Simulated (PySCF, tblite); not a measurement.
**C6H13BClP: geometry, infrared bands and NMR shifts**

Aim: predict the infrared bands and NMR shifts of C6H13BClP (`C=C(CCl)[B@@H-]([PH3+])C1CC1`).

Programs: tblite 0.8.0 and PySCF 2.14.0, with density-fitted response routines of our own. Each step states its level of theory. These are calculated values for one molecule in the gas phase, unless marked as measured. Atoms count from 0, in the outputs and in this text.

### Step 1. The molecule as given

22 atoms, charge 0, multiplicity 1; geometry from: force field or distance geometry start.

Bonds of the start (Å): C0–C1 1.33, C1–C2 1.46, C2–Cl3 1.79, C1–B4 1.57, B4–P5 1.91, B4–C6 1.57, C6–C7 1.51, C7–C8 1.50, C8–C6 1.52, C0–H9 1.10, C0–H10 1.07, C2–H11 1.09, C2–H12 1.14, B4–H13 1.20, P5–H14 1.41, P5–H15 1.38, P5–H16 1.41, C6–H17 1.12, C7–H18 1.11, C7–H19 1.10, C8–H20 1.11, C8–H21 1.11.

### Step 2. Geometry optimisation with GFN2-xTB

What the job is given:

```
{"job": {"kind": "relax", "xc": "GFN2-xTB", "basis": "xTB"}, "charge": 0, "multiplicity": 1}
C     -1.747300     0.663500     1.048400
C     -1.447100    -0.106500     0.012700
C     -2.445100    -0.992200    -0.574700
Cl    -2.707100    -0.589700    -2.299800
B      0.003900    -0.130800    -0.582900
P      0.409600     1.721800    -0.834400
C      0.929800    -0.773300     0.510000
C      2.312100    -1.270100     0.176300
C      2.160200     0.068600     0.825600
H     -2.783500     0.612100     1.410700
H     -1.068900     1.334300     1.539700
H     -2.163500    -2.038400    -0.423000
H     -3.430500    -0.817600    -0.034900
H      0.062500    -0.687500    -1.640000
H      0.433200     2.270600     0.461200
H      1.572900     1.941800    -1.545800
H     -0.686600     2.309500    -1.492500
H      0.473800    -1.258200     1.408500
H      2.737400    -2.063400     0.829300
H      2.643300    -1.305300    -0.876900
H      2.402400     0.935900     0.168500
H      2.328000     0.194400     1.913100
```

Command:

```sh
OMP_NUM_THREADS=1 python probes_run.py task.json out
```

This one command runs all jobs of the session in turn.

The log of the run:

```text
step      E/eV     max force
  0    -752.93043    2.136
  1    -753.17806    0.987
  2    -753.34457    0.956
  3    -753.47688    0.877
  4    -753.58369    0.756
  5    -753.63821    0.499
  6    -753.67584    0.431
  7    -753.70192    0.459
  8    -753.72425    0.361
  9    -753.74692    0.361
 10    -753.76909    0.306
 11    -753.78502    0.241
 12    -753.79428    0.227
 13    -753.80039    0.182
 14    -753.80484    0.144
 15    -753.80821    0.124
 16    -753.81094    0.101
 17    -753.81356    0.129
 18    -753.81658    0.173
 19    -753.82006    0.160
 20    -753.82395    0.125
 21    -753.82805    0.144
 22    -753.83186    0.154
 23    -753.83477    0.174
 24    -753.83679    0.126
 25    -753.83840    0.085
 26    -753.83998    0.089
 27    -753.84147    0.141
 28    -753.84276    0.142
 29    -753.84390    0.098
 30    -753.84507    0.082
 31    -753.84645    0.087
 32    -753.84808    0.132
 33    -753.85001    0.134
 34    -753.85236    0.140
 35    -753.85523    0.133
 36    -753.85827    0.113
 37    -753.86071    0.125
 38    -753.86233    0.094
 39    -753.86347    0.066
 40    -753.86451    0.076
 41    -753.86552    0.097
 42    -753.86636    0.099
 43    -753.86697    0.062
 44    -753.86743    0.050
 45    -753.86783    0.046
 46    -753.86824    0.059
 47    -753.86870    0.058
 48    -753.86931    0.072
 49    -753.87012    0.083
 50    -753.87108    0.082
 51    -753.87198    0.098
 52    -753.87274    0.077
 53    -753.87346    0.060
 54    -753.87438    0.074
 55    -753.87554    0.090
 56    -753.87704    0.108
 57    -753.87892    0.112
 58    -753.88133    0.136
 59    -753.88425    0.127
 60    -753.88737    0.147
 61    -753.89033    0.156
 62    -753.89322    0.150
 63    -753.89626    0.168
 64    -753.89917    0.169
 65    -753.90207    0.202
 66    -753.90534    0.132
 67    -753.90873    0.102
 68    -753.91055    0.136
 69    -753.91413    0.117
 70    -753.91672    0.107
 71    -753.91930    0.107
 72    -753.92156    0.109
 73    -753.92382    0.124
 74    -753.92607    0.130
 75    -753.92828    0.118
 76    -753.93046    0.093
 77    -753.93196    0.092
 78    -753.93341    0.100
 79    -753.93504    0.087
 80    -753.93652    0.101
 81    -753.93784    0.099
 82    -753.93912    0.077
 83    -753.94038    0.076
 84    -753.94143    0.077
 85    -753.94230    0.068
 86    -753.94326    0.071
 87    -753.94477    0.081
 88    -753.94712    0.129
 89    -753.95023    0.159
 90    -753.95355    0.149
 91    -753.95721    0.142
 92    -753.96111    0.195
 93    -753.96762    0.195
 94    -753.97672    0.218
 95    -753.98404    0.212
 96    -753.98016    0.457
 97    -753.99337    0.184
 98    -753.99850    0.170
 99    -754.01996    0.308
100    -754.03070    0.235
101    -754.03581    0.280
102    -754.04128    0.254
103    -754.04449    0.230
104    -754.04781    0.147
105    -754.05343    0.145
106    -754.05929    0.188
107    -754.06476    0.170
108    -754.06834    0.102
109    -754.07005    0.087
110    -754.07112    0.080
111    -754.07216    0.073
112    -754.07337    0.088
113    -754.07451    0.088
114    -754.07544    0.052
115    -754.07614    0.063
116    -754.07679    0.060
117    -754.07750    0.049
118    -754.07834    0.055
119    -754.07916    0.059
120    -754.07988    0.060
121    -754.08047    0.055
122    -754.08099    0.055
123    -754.08152    0.053
124    -754.08211    0.048
125    -754.08269    0.046
126    -754.08319    0.040
127    -754.08359    0.039
128    -754.08400    0.041
129    -754.08456    0.052
130    -754.08538    0.065
131    -754.08629    0.054
132    -754.08693    0.050
133    -754.08732    0.050
134    -754.08766    0.044
135    -754.08816    0.053
136    -754.08887    0.062
137    -754.08964    0.062
138    -754.09019    0.045
139    -754.09051    0.032
140    -754.09073    0.033
141    -754.09093    0.034
142    -754.09112    0.029
143    -754.09129    0.029
144    -754.09141    0.023
145    -754.09150    0.020
146    -754.09156    0.017
147    -754.09162    0.014
148    -754.09166    0.014
149    -754.09169    0.012
150    -754.09171    0.012
151    -754.09174    0.014
152    -754.09177    0.016
153    -754.09179    0.013
154    -754.09181    0.009
```

The steps of the relaxation: (not every step is listed)

| step | energy from step 0 (eV) | largest force (eV/Å) |
| --- | --- | --- |
| 0 | 0.0000 | 2.1362 |
| 1 | -0.2476 | 0.9873 |
| 2 | -0.4141 | 0.9560 |
| 3 | -0.5465 | 0.8769 |
| 4 | -0.6533 | 0.7556 |
| 5 | -0.7078 | 0.4993 |
| 6 | -0.7454 | 0.4312 |
| 7 | -0.7715 | 0.4589 |
| 8 | -0.7938 | 0.3610 |
| 22 | -0.9014 | 0.1544 |
| 36 | -0.9278 | 0.1133 |
| 50 | -0.9407 | 0.0821 |
| 64 | -0.9687 | 0.1694 |
| 78 | -1.0030 | 0.0997 |
| 92 | -1.0307 | 0.1955 |
| 106 | -1.1289 | 0.1875 |
| 120 | -1.1495 | 0.0603 |
| 134 | -1.1572 | 0.0442 |
| 148 | -1.1612 | 0.0136 |
| 149 | -1.1613 | 0.0117 |
| 150 | -1.1613 | 0.0120 |
| 151 | -1.1613 | 0.0143 |
| 152 | -1.1613 | 0.0157 |
| 153 | -1.1614 | 0.0129 |
| 154 | -1.1614 | 0.0093 |

Close pairs (by a distance rule), those that changed most:

| bond | before (Å) | after (Å) | change (Å) |
| --- | --- | --- | --- |
| B4–P5 | 1.913 | 1.968 | +0.055 |
| C1–B4 | 1.569 | 1.619 | +0.050 |
| C2–H12 | 1.137 | 1.091 | -0.046 |
| B4–C6 | 1.570 | 1.612 | +0.042 |
| C1–C2 | 1.458 | 1.498 | +0.040 |
| C6–H17 | 1.118 | 1.086 | -0.032 |
| C7–H18 | 1.112 | 1.080 | -0.032 |
| C8–H20 | 1.115 | 1.087 | -0.028 |

The final coordinates are the input of the step that follows.

### Step 3. Vibrational analysis with GFN2-xTB

What the job is given:

```
{"job": {"kind": "ir", "xc": "GFN2-xTB", "basis": "xTB"}, "charge": 0, "multiplicity": 1}
C     -1.698639    -0.105154     1.570924
C     -1.514874    -0.293206     0.270426
C     -2.710440    -0.234586    -0.630292
Cl    -2.476639     1.109981    -1.786393
B     -0.085072    -0.574911    -0.435041
P      0.328227     1.047358    -1.470422
C      1.109323    -0.813185     0.621067
C      2.561092    -0.708877     0.255112
C      1.948265     0.305507     1.168293
H     -2.673226     0.074322     2.003939
H     -0.876443    -0.141751     2.263320
H     -2.807084    -1.135517    -1.236556
H     -3.642255    -0.032831    -0.099874
H     -0.161096    -1.433127    -1.269025
H     -0.023304     2.313700    -1.050220
H      1.686979     1.303032    -1.612787
H      0.036682     1.164954    -2.814120
H      0.895558    -1.602394     1.335915
H      3.258921    -1.417628     0.676986
H      2.822528    -0.413285    -0.753150
H      1.773312     1.305713     0.781663
H      2.237774     0.301272     2.209387
```

The log of the run:

```text
mode    cm-1     km/mol
  1      25.9      2.44
  2      82.5      2.61
  3      87.9      0.14
  4     147.3      5.61
  5     175.3     10.16
  6     186.6      5.43
  7     202.5     13.02
  8     293.1      0.49
  9     301.4      1.07
 10     338.4      0.35
 11     381.5      2.33
 12     408.3      0.58
 13     453.2      1.15
 14     475.8      0.86
 15     553.2      1.82
 16     602.5      9.28
 17     671.6      1.09
 18     739.6      2.01
 19     768.6      2.13
 20     810.5      0.86
 21     828.6      0.85
 22     855.6      1.89
 23     911.9      8.67
 24     925.7      8.83
 25     940.3    103.20
 26     958.1      0.17
 27     971.2     28.31
 28    1014.2     42.24
 29    1020.0     26.82
 30    1045.8     81.05
 31    1060.7      1.10
 32    1073.9      2.11
 33    1079.0      0.58
 34    1104.3     40.92
 35    1115.8     32.42
 36    1123.6      3.82
 37    1154.8     13.14
 38    1167.4      0.14
 39    1204.5      5.46
 40    1222.2     16.89
 41    1251.7      3.85
 42    1357.6      1.62
 43    1413.6      0.41
 44    1436.0      2.26
 45    1451.7      0.26
 46    1495.3      0.16
 47    1684.1      0.82
 48    2321.4    268.33
 49    2370.9    110.93
 50    2384.8    113.73
 51    2407.1    161.88
 52    2966.7     16.55
 53    2977.9      7.14
 54    2992.8     51.45
 55    3015.1     49.02
 56    3043.2     51.87
 57    3051.3     60.69
 58    3071.2     32.59
 59    3082.4     91.38
 60    3134.4     21.37
```

Which atoms move in the most intense modes:

| cm⁻¹ | km/mol | atoms |
| --- | --- | --- |
| 940 | 103.2 | H13 49 % |
| 1046 | 81.0 | H14 19 %, H13 18 %, H16 17 %, B4 11 % |
| 2321 | 268.3 | H15 97 % |
| 2371 | 110.9 | H13 87 % |
| 2385 | 113.7 | H14 54 %, H16 39 % |
| 2407 | 161.9 | H16 53 %, H14 42 % |
| 3051 | 60.7 | H9 92 % |
| 3082 | 91.4 | H18 61 %, H21 29 % |

### Step 4. NMR shieldings: PBE0/pcSseg-1

The job, as its differences from that of step 3:

```diff
@@ -1,2 +1,2 @@
-{"job": {"kind": "ir", "xc": "GFN2-xTB", "basis": "xTB"}, "charge": 0, "multiplicity": 1}
+{"job": {"kind": "nmr", "xc": "PBE0", "basis": "pcSseg-1"}, "charge": 0, "multiplicity": 1}
 C     -1.698639    -0.105154     1.570924
```

With the program's defaults for keys left out, this is: GIAO PBE0/pcSseg-1 NMR shielding, non-relativistic, gas phase.

The log of the run:

```text
coarse grid: 18912 points
cycle   1  E = -1061.9820877136  dE =  1.176e+00  |g| = 5.222e-01  |ddm| = 4.185e+00
cycle   2  E = -1061.9504915813  dE =  3.160e-02  |g| = 6.306e-01  |ddm| = 1.587e+00
cycle   3  E = -1062.0643099372  dE = -1.138e-01  |g| = 7.602e-02  |ddm| = 9.667e-01
cycle   4  E = -1062.0654655096  dE = -1.156e-03  |g| = 3.301e-02  |ddm| = 1.096e-01
cycle   5  E = -1062.0656903776  dE = -2.249e-04  |g| = 1.132e-02  |ddm| = 3.422e-02
cycle   6  E = -1062.0657210388  dE = -3.066e-05  |g| = 3.803e-03  |ddm| = 1.471e-02
cycle   7  E = -1062.0657245080  dE = -3.469e-06  |g| = 8.988e-04  |ddm| = 4.065e-03
final grid: 171968 points
cycle   8  E = -1062.1201747053  dE = -8.234e-05  |g| = 9.891e-03  |ddm| = 5.002e-02
cycle   9  E = -1062.1201628461  dE =  1.186e-05  |g| = 1.183e-02  |ddm| = 2.245e-02
cycle  10  E = -1062.1201998504  dE = -3.700e-05  |g| = 1.631e-03  |ddm| = 1.352e-02
cycle  11  E = -1062.1202004184  dE = -5.681e-07  |g| = 5.462e-04  |ddm| = 1.958e-03
cycle  12  E = -1062.1202004907  dE = -7.226e-08  |g| = 1.320e-04  |ddm| = 6.172e-04
cycle  13  E = -1062.1202004950  dE = -4.253e-09  |g| = 3.670e-05  |ddm| = 1.911e-04
cycle  14  E = -1062.1202004953  dE = -3.163e-10  |g| = 9.263e-06  |ddm| = 4.268e-05
converged SCF energy = -1062.1202004953

GIAO shielding tensors (ppm)
atom      isotropic    diamagn.    paramagn.     s11        s22        s33       span
  0 C       58.572     253.113    -194.541    -46.474     72.977    149.211    195.685
  1 C       22.360     258.898    -236.538   -102.531      6.435    163.177    265.707
  2 C      122.006     246.019    -124.013     91.330    130.683    144.005     52.675
  3 Cl     794.176    1147.872    -353.696    680.180    800.185    902.162    221.982
  4 B      128.105     181.401     -53.296    116.541    121.776    145.998     29.457
  5 P      496.044     965.965    -469.921    467.615    484.927    535.590     67.975
  6 C      189.196     246.204     -57.008    156.176    185.776    225.636     69.459
  7 C      185.012     256.278     -71.266    159.951    176.003    219.082     59.131
  8 C      180.830     253.582     -72.753    151.242    175.124    216.123     64.881
  9 H       25.846      30.630      -4.783     22.972     24.798     29.770      6.798
 10 H       25.932      33.666      -7.734     22.918     23.926     30.951      8.033
 11 H       26.996      28.151      -1.155     23.094     25.337     32.557      9.463
 12 H       27.498      29.294      -1.796     22.004     26.919     33.570     11.566
 13 H       29.117      28.902       0.215     25.458     29.519     32.373      6.915
 14 H       28.206      30.142      -1.936     22.814     27.559     34.244     11.429
 15 H       28.408      30.768      -2.361     21.787     28.326     35.111     13.324
 16 H       27.712      29.790      -2.078     21.675     26.991     34.471     12.797
 17 H       31.599      32.074      -0.476     24.489     28.490     41.816     17.327
 18 H       31.197      30.489       0.708     24.607     26.698     42.286     17.678
 19 H       31.917      32.928      -1.011     24.568     31.466     39.717     15.149
 20 H       32.342      33.363      -1.021     25.420     32.255     39.351     13.932
 21 H       31.098      30.872       0.227     25.395     26.078     41.822     16.427
```

It took 3.4 min on 1 thread of Intel Xeon at 2.50GHz, shared host; peak memory 1.1 GiB.

The references, computed at this level on geometries of the same kind, shield at (ppm): 1H TMS 31.72, 13C TMS 186.9, 31P H3PO4 318.4, 11B BF3·OEt2 100.1, 35Cl HCl 950. Their shielding less the atom's gives the shift. The references are single molecules in the gas phase, so shifts against H2O, NH3, PH3, H3PO4 or CFCl3 are not on the usual liquid scales and can be off by tens of ppm. Atoms listed in one row are averaged.

| atoms | environment | σ (ppm) | δ (ppm) | δ scaled to CDCl3 |
| --- | --- | --- | --- | --- |
| C1 | fully substituted alkene carbon | 22.4 | 164.6 | 158.7 |
| C0 | terminal =CH2 carbon | 58.6 | 128.4 | 123.4 |
| C2 | allylic sp3 CH2 bonded to Cl | 122.0 | 64.9 | 61.4 |
| C8 | three-membered-ring carbon | 180.8 | 6.1 | 4.0 |
| C7 | three-membered-ring carbon | 185.0 | 1.9 | 0.0 |
| C6 | three-membered-ring carbon | 189.2 | -2.3 | -4.1 |
| H9 | hydrogen on a terminal =CH2 carbon | 25.85 | 5.87 | 5.64 |
| H10 | hydrogen on a terminal =CH2 carbon | 25.93 | 5.79 | 5.56 |
| H11 | hydrogen on an allylic sp3 CH2 bonded to Cl | 27.00 | 4.72 | 4.56 |
| H12 | hydrogen on an allylic sp3 CH2 bonded to Cl | 27.50 | 4.22 | 4.08 |
| H14, H15, H16 | hydrogen on a phosphorus bonded to B | 28.11 | 3.61 | – |
| H13 | hydrogen on a boron bonded to 2 C, P | 29.12 | 2.60 | – |
| H21 | hydrogen on a three-membered-ring carbon | 31.10 | 0.62 | 0.69 |
| H18 | hydrogen on a three-membered-ring carbon | 31.20 | 0.52 | 0.60 |
| H17 | hydrogen on a three-membered-ring carbon | 31.60 | 0.12 | 0.22 |
| H19 | hydrogen on a three-membered-ring carbon | 31.92 | -0.20 | -0.08 |
| H20 | hydrogen on a three-membered-ring carbon | 32.34 | -0.62 | -0.48 |
| Cl3 | chlorine bonded to C | 794 | 156 | – |
| B4 | boron bonded to 2 C, P, H | 128.1 | -28.0 | – |
| P5 | phosphorus bonded to B, 3 H | 496.0 | -177.7 | – |

The scaled column applies a straight-line fit of computed shieldings to shifts measured in CDCl3, with any fitted terms for Cl, Br or S neighbours (root-mean-square error 0.16 ppm for H, 1.9 ppm for C).

The run also stored atomic charges by several schemes (e):

| atoms | Mulliken | IAO | Hirshfeld | ESP fit |
| --- | --- | --- | --- | --- |
| C0 | -0.10 | -0.31 | -0.10 | -0.48 |
| C1 | -0.50 | -0.08 | -0.07 | 0.18 |
| C2 | -0.08 | -0.23 | -0.03 | -0.32 |
| Cl3 | -0.20 | -0.12 | -0.02 | -0.16 |
| B4 | 0.25 | -0.30 | -0.04 | -0.29 |
| P5 | 0.00 | 0.56 | 0.28 | 0.43 |
| C6 | -0.44 | -0.23 | -0.11 | 0.04 |
| C7 | -0.20 | -0.29 | -0.10 | -0.54 |
| C8 | -0.23 | -0.29 | -0.10 | -0.14 |

Mayer bond orders: C0–C1 2.00, C1–C2 1.04, C2–Cl3 0.89, C1–B4 0.80, B4–P5 0.65, B4–C6 0.90, C6–C7 0.97, C7–C8 0.97, C8–C6 0.96.

Ring of atoms C6, C7, C8: NICS(0) -45.0, NICS(1) -9.0, NICS(1)zz -25.6 ppm (means of both faces).

In rings of three or four atoms NICS is ruled by the nearby σ bonds, so it says little on aromaticity.

The fields below are evaluated on a grid from the run's orbitals.

Frontier orbitals at PBE0/pcSseg-1, with the share of their density that lies nearest to each atom:

| orbital | energy (eV) | lies on |
| --- | --- | --- |
| HOMO | -7.15 | C0, C1 about 27 % each; H13 11 % |
| LUMO | -0.16 | C0, C1 about 19 % each; Cl3 15 %; C2 10 % |

ELF in a plane through or near 7 of the atoms.

Ten even steps from ' ' (0.00) to '@' (1.00):
```
                                                        
                                                        
                                                        
                          ::**##==                      
                  ++%%==..==%%@@**    ........          
                --@@@@@@**==##%%==  ++******++--        
                ..@@@@@@**::::--::==%%++++%%%%++..      
                    **%%----::--::**%%::::%%%%**..      
                      ..==**##++..::########++::        
          ..::--==++++    ::::....    ::::..            
          ..--**++--====..  ..--****--..==%%%%**        
            ::####::++**::    --%%%%--  ..##@@%%        
            ++@@@@@@++--    ++##--::**++                
            ++@@@@##::    ##@@@@##**@@@@@@::            
              ----..      @@@@@@####@@@@@@++            
                          ==%%##::..**%%++              
                                                        
                                                        
                                                        
                                                        
```
The map spans 12.4 Å across and 11.2 Å up, centred on the molecule. Atoms in the plane (x, y in Å): C0 (1.4, -1.8), Cl3 (2.8, 1.6), P5 (0.0, 1.8), C8 (-2.1, -0.6), H9 (2.3, -2.3), H10 (0.5, -2.3), H15 (-1.3, 2.2).

On the surface of density 0.002 e/bohr³ the electrostatic potential runs from -0.94 to 1.18 V.

### Step 5. Outcome

| quantity | value |
| --- | --- |
| strongest single infrared mode (GFN2-xTB) | 2321 cm⁻¹, 268 km/mol |
| zero-point energy (GFN2-xTB) | 107.8 kcal/mol |
| 13C shifts against TMS (PBE0/pcSseg-1) | 164.6, 128.4, 64.9, 6.1, 1.9, -2.3 ppm |
| 1H shifts against TMS (PBE0/pcSseg-1, means over atoms taken as alike) | 5.87, 5.79, 4.72, 4.22, 3.61, 2.60, 0.62, 0.52, 0.12, -0.20, -0.62 ppm |
| 35Cl shifts against HCl (PBE0/pcSseg-1) | 156 ppm |
| 11B shifts against BF3·OEt2 (PBE0/pcSseg-1) | -28.0 ppm |
| 31P shifts against H3PO4 (PBE0/pcSseg-1) | -177.7 ppm |
| surface potential, least and greatest | -0.94 V and 1.18 V |

Over 154 steps the energy fell by 1.161 eV; of the close pairs, B4–P5 changed most, 1.913 to 1.968 Å. All 60 modes are real, so the xTB geometry is a minimum. The strongest single mode, at 2321 cm⁻¹, moves mainly H15. Unscaled tight-binding wavenumbers are off by several per cent, some by more. Its intensities can rank the bands wrongly. The most deshielded carbon is C1 (fully substituted alkene carbon), at 164.6 ppm: as expected for a trigonal carbon in a double bond. At PBE0/pcSseg-1: The widest tensor belongs to C1: span 266 ppm, with a paramagnetic part of -237 ppm.
